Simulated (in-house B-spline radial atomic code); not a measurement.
# Excitations of Pa²³⁺ as exact exchange is dialled in, part 2 of 2

Aim: follow the lowest excitations, the threshold and the polarisability of Pa²³⁺ as the share of exact exchange in a PBE hybrid goes from none to all.

Computed with the in-house B-spline radial atomic code; linear response of a closed shell, each method with its own adiabatic kernel; spin-free one-electron X2C, finite nucleus; B-spline basis; no spin-orbit coupling, no double excitations; only terms of natural parity, (−1)^L, with L up to 3 are computed. Rows of excitations, here in order of energy, give L, multiplicity, 0 for full response or 1 for Tamm-Dancoff, hole, particle, weight of that channel, energy (hartree) and multipole strength; threshold is minus the highest occupied level of the method. polarisability lists the dipole (1), quadrupole (2) and octupole (3) values; f_sum adds the dipole strengths of the shells that respond, at most the outer three principal shells; real and imaginary give α at real and imaginary frequencies. Earlier steps stand in the parts before.

### Step 7. 50 % exact exchange

Input settings:

```ini
Z = 91
electrons = 68.0
configuration = [Xe] 4f14
hamiltonian = x2c
method = pbeh
box_radius = 5.03
exact_exchange_fraction = 0.5
rms_radius = 5.699522479557397
intervals = 65
```

From the record:

```text
{
  "status": "converged",
  "c6 [hartree bohr^6]": 0.3314436,
  "f_sum": 61.3523,
  "excitations": [
    [1, 3, 0, "5p", "5d", 1.0, 4.32286, 0.0],
    [1, 3, 1, "5p", "5d", 1.0, 4.32675, 0.0],
    [3, 3, 0, "5p", "5d", 0.999, 4.3762, 0.0],
    [3, 3, 1, "5p", "5d", 0.999, 4.3839, 0.0],
    [3, 1, 0, "5p", "5d", 1.0, 4.5672, 0.94701],
    [3, 1, 1, "5p", "5d", 1.0, 4.56939, 0.95534],
    [1, 1, 0, "5p", "5d", 0.992, 5.19655, 5.4233],
    [1, 1, 1, "5p", "5d", 0.997, 5.29781, 6.7416],
    "... 88 more rows left out ..."
  ],
  "polarisability [au]": {"1": 0.2554265, "2": 0.09654777, "3": 0.09301386},
  "threshold [hartree]": 25.21711,
  "highest [hartree]": ["5p", -25.21711],
  "lowest_empty [hartree]": -20.15541,
  "orbital_gaps [hartree]": {"5p-6s": 9.529124, "5p-6p": 11.2052, "5p-5d": 5.061705, "5p-5f": 9.668637}
}
```

Run time: 6.2 s. Hardware: 1 thread of Intel Xeon Platinum 8375C at 2.90GHz (Ice Lake), shared host; peak memory 0.21 GiB.

The first dipole-allowed state is 5p→5d ¹P, 141.41 eV (f = 5.42). Without spin-orbit coupling the levels of so heavy an atom are a model. α = 0.2554 bohr³.

### Step 8. 60 % exact exchange

The settings differ from step 7 so:

```diff
@@ -6,3 +6,3 @@
 box_radius = 5.03
-exact_exchange_fraction = 0.5
+exact_exchange_fraction = 0.6
 rms_radius = 5.699522479557397
```

From the record:

```text
{
  "status": "converged",
  "c6 [hartree bohr^6]": 0.3315762,
  "f_sum": 61.3533,
  "excitations": [
    [1, 3, 0, "5p", "5d", 1.0, 4.32163, 0.0],
    [1, 3, 1, "5p", "5d", 1.0, 4.32572, 0.0],
    [3, 3, 0, "5p", "5d", 0.998, 4.37796, 0.0],
    [3, 3, 1, "5p", "5d", 0.999, 4.38698, 0.0],
    [3, 1, 0, "5p", "5d", 1.0, 4.571, 0.95693],
    [3, 1, 1, "5p", "5d", 1.0, 4.5735, 0.96138],
    [1, 1, 0, "5p", "5d", 0.992, 5.1966, 5.4319],
    [1, 1, 1, "5p", "5d", 0.997, 5.29747, 6.7482],
    "... 88 more rows left out ..."
  ],
  "polarisability [au]": {"1": 0.255555, "2": 0.09647719, "3": 0.09324454},
  "threshold [hartree]": 25.28083,
  "highest [hartree]": ["5p", -25.28083],
  "lowest_empty [hartree]": -20.10216,
  "orbital_gaps [hartree]": {"5p-6s": 9.641617, "5p-6p": 11.31342, "5p-5d": 5.178672, "5p-5f": 9.802327}
}
```

Wall time 6.3 s (1 thread of Intel Xeon Platinum 8375C at 2.90GHz (Ice Lake), shared host); peak memory 0.21 GiB.

Lowest ¹P state: 5p→5d ¹P at 141.41 eV, oscillator strength 5.43. Without spin-orbit coupling the levels of so heavy an atom are a model. α = 0.2556 bohr³.

### Step 9. 70 % exact exchange

The settings differ from step 8 so:

```diff
@@ -6,3 +6,3 @@
 box_radius = 5.03
-exact_exchange_fraction = 0.6
+exact_exchange_fraction = 0.7
 rms_radius = 5.699522479557397
```

From the record:

```text
{
  "status": "converged",
  "c6 [hartree bohr^6]": 0.331711,
  "f_sum": 61.3543,
  "excitations": [
    [1, 3, 0, "5p", "5d", 1.0, 4.32039, 0.0],
    [1, 3, 1, "5p", "5d", 1.0, 4.32469, 0.0],
    [3, 3, 0, "5p", "5d", 0.998, 4.3795, 0.0],
    [3, 3, 1, "5p", "5d", 0.999, 4.38995, 0.0],
    [3, 1, 0, "5p", "5d", 1.0, 4.57458, 0.96685],
    [3, 1, 1, "5p", "5d", 1.0, 4.57749, 0.9674],
    [1, 1, 0, "5p", "5d", 0.992, 5.19662, 5.4404],
    [1, 1, 1, "5p", "5d", 0.997, 5.29713, 6.7548],
    "... 88 more rows left out ..."
  ],
  "polarisability [au]": {"1": 0.2556846, "2": 0.0964072, "3": 0.09347943},
  "threshold [hartree]": 25.34452,
  "highest [hartree]": ["5p", -25.34452],
  "lowest_empty [hartree]": -20.04901,
  "orbital_gaps [hartree]": {"5p-6s": 9.75396, "5p-6p": 11.42141, "5p-5d": 5.295513, "5p-5f": 9.935754}
}
```

It took 6.5 s on 1 thread of Intel Xeon Platinum 8375C at 2.90GHz (Ice Lake), shared host; peak memory 0.21 GiB.

Lowest ¹P state: 5p→5d ¹P at 141.41 eV, oscillator strength 5.44. Without spin-orbit coupling the levels of so heavy an atom are a model. α = 0.2557 bohr³.

### Step 10. 80 % exact exchange

The settings differ from step 9 so:

```diff
@@ -6,3 +6,3 @@
 box_radius = 5.03
-exact_exchange_fraction = 0.7
+exact_exchange_fraction = 0.8
 rms_radius = 5.699522479557397
```

From the record:

```text
{
  "status": "converged",
  "c6 [hartree bohr^6]": 0.3318482,
  "f_sum": 61.3553,
  "excitations": [
    [1, 3, 0, "5p", "5d", 1.0, 4.31914, 0.0],
    [1, 3, 1, "5p", "5d", 1.0, 4.32365, 0.0],
    [3, 3, 0, "5p", "5d", 0.998, 4.38081, 0.0],
    [3, 3, 1, "5p", "5d", 0.999, 4.39283, 0.0],
    [3, 1, 0, "5p", "5d", 1.0, 4.57793, 0.97678],
    [3, 1, 1, "5p", "5d", 1.0, 4.58139, 0.9734],
    [1, 1, 0, "5p", "5d", 0.993, 5.19662, 5.4489],
    [1, 1, 1, "5p", "5d", 0.997, 5.29678, 6.7612],
    "... 88 more rows left out ..."
  ],
  "polarisability [au]": {"1": 0.2558151, "2": 0.0963378, "3": 0.0937186},
  "threshold [hartree]": 25.4082,
  "highest [hartree]": ["5p", -25.4082],
  "lowest_empty [hartree]": -19.99597,
  "orbital_gaps [hartree]": {"5p-6s": 9.86615, "5p-6p": 11.52917, "5p-5d": 5.412228, "5p-5f": 10.06892}
}
```

Run time: 5.5 s. Hardware: 1 thread of Intel Xeon Platinum 8375C at 2.90GHz (Ice Lake), shared host; peak memory 0.21 GiB.

Lowest ¹P state: 5p→5d ¹P at 141.41 eV, oscillator strength 5.45. Without spin-orbit coupling the levels of so heavy an atom are a model. α = 0.2558 bohr³.

### Step 11. 90 % exact exchange

The settings differ from step 10 so:

```diff
@@ -6,3 +6,3 @@
 box_radius = 5.03
-exact_exchange_fraction = 0.8
+exact_exchange_fraction = 0.9
 rms_radius = 5.699522479557397
```

From the record:

```text
{
  "status": "converged",
  "c6 [hartree bohr^6]": 0.3319877,
  "f_sum": 61.3563,
  "excitations": [
    [1, 3, 0, "5p", "5d", 1.0, 4.31786, 0.0],
    [1, 3, 1, "5p", "5d", 1.0, 4.32262, 0.0],
    [3, 3, 0, "5p", "5d", 0.998, 4.38188, 0.0],
    [3, 3, 1, "5p", "5d", 0.999, 4.39561, 0.0],
    [3, 1, 0, "5p", "5d", 1.0, 4.58107, 0.9867],
    [3, 1, 1, "5p", "5d", 1.0, 4.58519, 0.97937],
    [1, 1, 0, "5p", "5d", 0.993, 5.1966, 5.4573],
    [1, 1, 1, "5p", "5d", 0.997, 5.29641, 6.7676],
    [2, 3, 0, "5s", "5d", 0.8, 8.47544, 0.0],
    [2, 3, 1, "5s", "5d", 0.802, 8.47829, 0.0],
    [2, 1, 0, "5s", "5d", 0.996, 8.84882, 2.2443],
    [2, 1, 1, "5s", "5d", 0.997, 8.85699, 2.2876],
    [1, 3, 0, "5p", "6s", 0.998, 9.13649, 0.0],
    [1, 3, 1, "5p", "6s", 0.999, 9.13714, 0.0],
    [1, 1, 0, "5p", "6s", 0.999, 9.19712, 1.1428],
    [1, 1, 1, "5p", "6s", 0.999, 9.19845, 1.1454],
    "... 80 more rows left out ..."
  ],
  "polarisability [au]": {"1": 0.2559467, "2": 0.09626897, "3": 0.09396207},
  "threshold [hartree]": 25.47185,
  "highest [hartree]": ["5p", -25.47185],
  "lowest_empty [hartree]": -19.94303,
  "orbital_gaps [hartree]": {"5p-6s": 9.978186, "5p-6p": 11.6367, "5p-5d": 5.528818, "5p-5f": 10.20182}
}
```

Wall time 5.2 s (1 thread of Intel Xeon Platinum 8375C at 2.90GHz (Ice Lake), shared host); peak memory 0.21 GiB.

The first dipole-allowed state is 5p→5d ¹P, 141.41 eV (f = 5.46). Without spin-orbit coupling the levels of so heavy an atom are a model. α = 0.2559 bohr³.

### Step 12. 100 % exact exchange

The settings differ from step 11 so:

```diff
@@ -6,3 +6,3 @@
 box_radius = 5.03
-exact_exchange_fraction = 0.9
+exact_exchange_fraction = 1.0
 rms_radius = 5.699522479557397
```

From the record:

```text
{
  "status": "converged",
  "c6 [hartree bohr^6]": 0.3321294,
  "f_sum": 61.3573,
  "excitations": [
    [1, 3, 0, "5p", "5d", 1.0, 4.31658, 0.0],
    [1, 3, 1, "5p", "5d", 1.0, 4.32158, 0.0],
    [3, 3, 0, "5p", "5d", 0.998, 4.38273, 0.0],
    [3, 3, 1, "5p", "5d", 0.998, 4.39829, 0.0],
    [3, 1, 0, "5p", "5d", 1.0, 4.58398, 0.99663],
    [3, 1, 1, "5p", "5d", 1.0, 4.58888, 0.98531],
    [1, 1, 0, "5p", "5d", 0.993, 5.19656, 5.4656],
    [1, 1, 1, "5p", "5d", 0.997, 5.29605, 6.774],
    [2, 3, 0, "5s", "5d", 0.781, 8.48963, 0.0],
    [2, 3, 1, "5s", "5d", 0.783, 8.49265, 0.0],
    [2, 1, 0, "5s", "5d", 0.989, 8.88169, 2.5235],
    [2, 1, 1, "5s", "5d", 0.99, 8.89073, 2.5783],
    "... 84 more rows left out ..."
  ],
  "polarisability [au]": {"1": 0.2560793, "2": 0.09620072, "3": 0.09420992},
  "threshold [hartree]": 25.53548,
  "highest [hartree]": ["5p", -25.53548],
  "lowest_empty [hartree]": -19.8902,
  "orbital_gaps [hartree]": {"5p-6s": 10.09007, "5p-6p": 11.744, "5p-5d": 5.645284, "5p-5f": 10.33445}
}
```

Wall time 5.7 s (1 thread of Intel Xeon Platinum 8375C at 2.90GHz (Ice Lake), shared host); peak memory 0.21 GiB.

The first dipole-allowed state is 5p→5d ¹P, 141.41 eV (f = 5.47). Without spin-orbit coupling the levels of so heavy an atom are a model. α = 0.2561 bohr³.

### Step 13. All runs together

What follows sums up all 2 parts.

```tsv
run	threshold (eV)	5p→5d ¹P (eV)	5p→5d ³P, Tamm-Dancoff (eV)	α (bohr³)	C6 (hartree bohr⁶)	time
0 % exact exchange	677.52	141.39	117.88	0.2548	0.3308	3.5 s
10 % exact exchange	679.25	141.40	117.85	0.2549	0.3309	6.8 s
20 % exact exchange	680.99	141.40	117.82	0.2550	0.3311	5.8 s
30 % exact exchange	682.72	141.40	117.79	0.2552	0.3312	6.6 s
40 % exact exchange	684.46	141.40	117.76	0.2553	0.3313	6.8 s
50 % exact exchange	686.19	141.41	117.74	0.2554	0.3314	6.2 s
60 % exact exchange	687.93	141.41	117.71	0.2556	0.3316	6.3 s
70 % exact exchange	689.66	141.41	117.68	0.2557	0.3317	6.5 s
80 % exact exchange	691.39	141.41	117.65	0.2558	0.3318	5.5 s
90 % exact exchange	693.12	141.41	117.62	0.2559	0.3320	5.2 s
100 % exact exchange	694.86	141.41	117.60	0.2561	0.3321	5.7 s
```

In words: From 0 % exact exchange to 100 % exact exchange the threshold goes from 677.52 to 694.86 eV and α from 0.255 to 0.256 bohr³. 5p→5d ¹P moves from 141.39 eV (0 % exact exchange) to 141.41 eV (100 % exact exchange). 5p→5d ³P moves from 117.88 eV (0 % exact exchange) to 117.60 eV (100 % exact exchange). Exact exchange removes self-interaction, which deepens the highest level. Spin-orbit coupling, absent here, splits and mixes these terms strongly in an ion this highly charged, so they need not match single real levels.
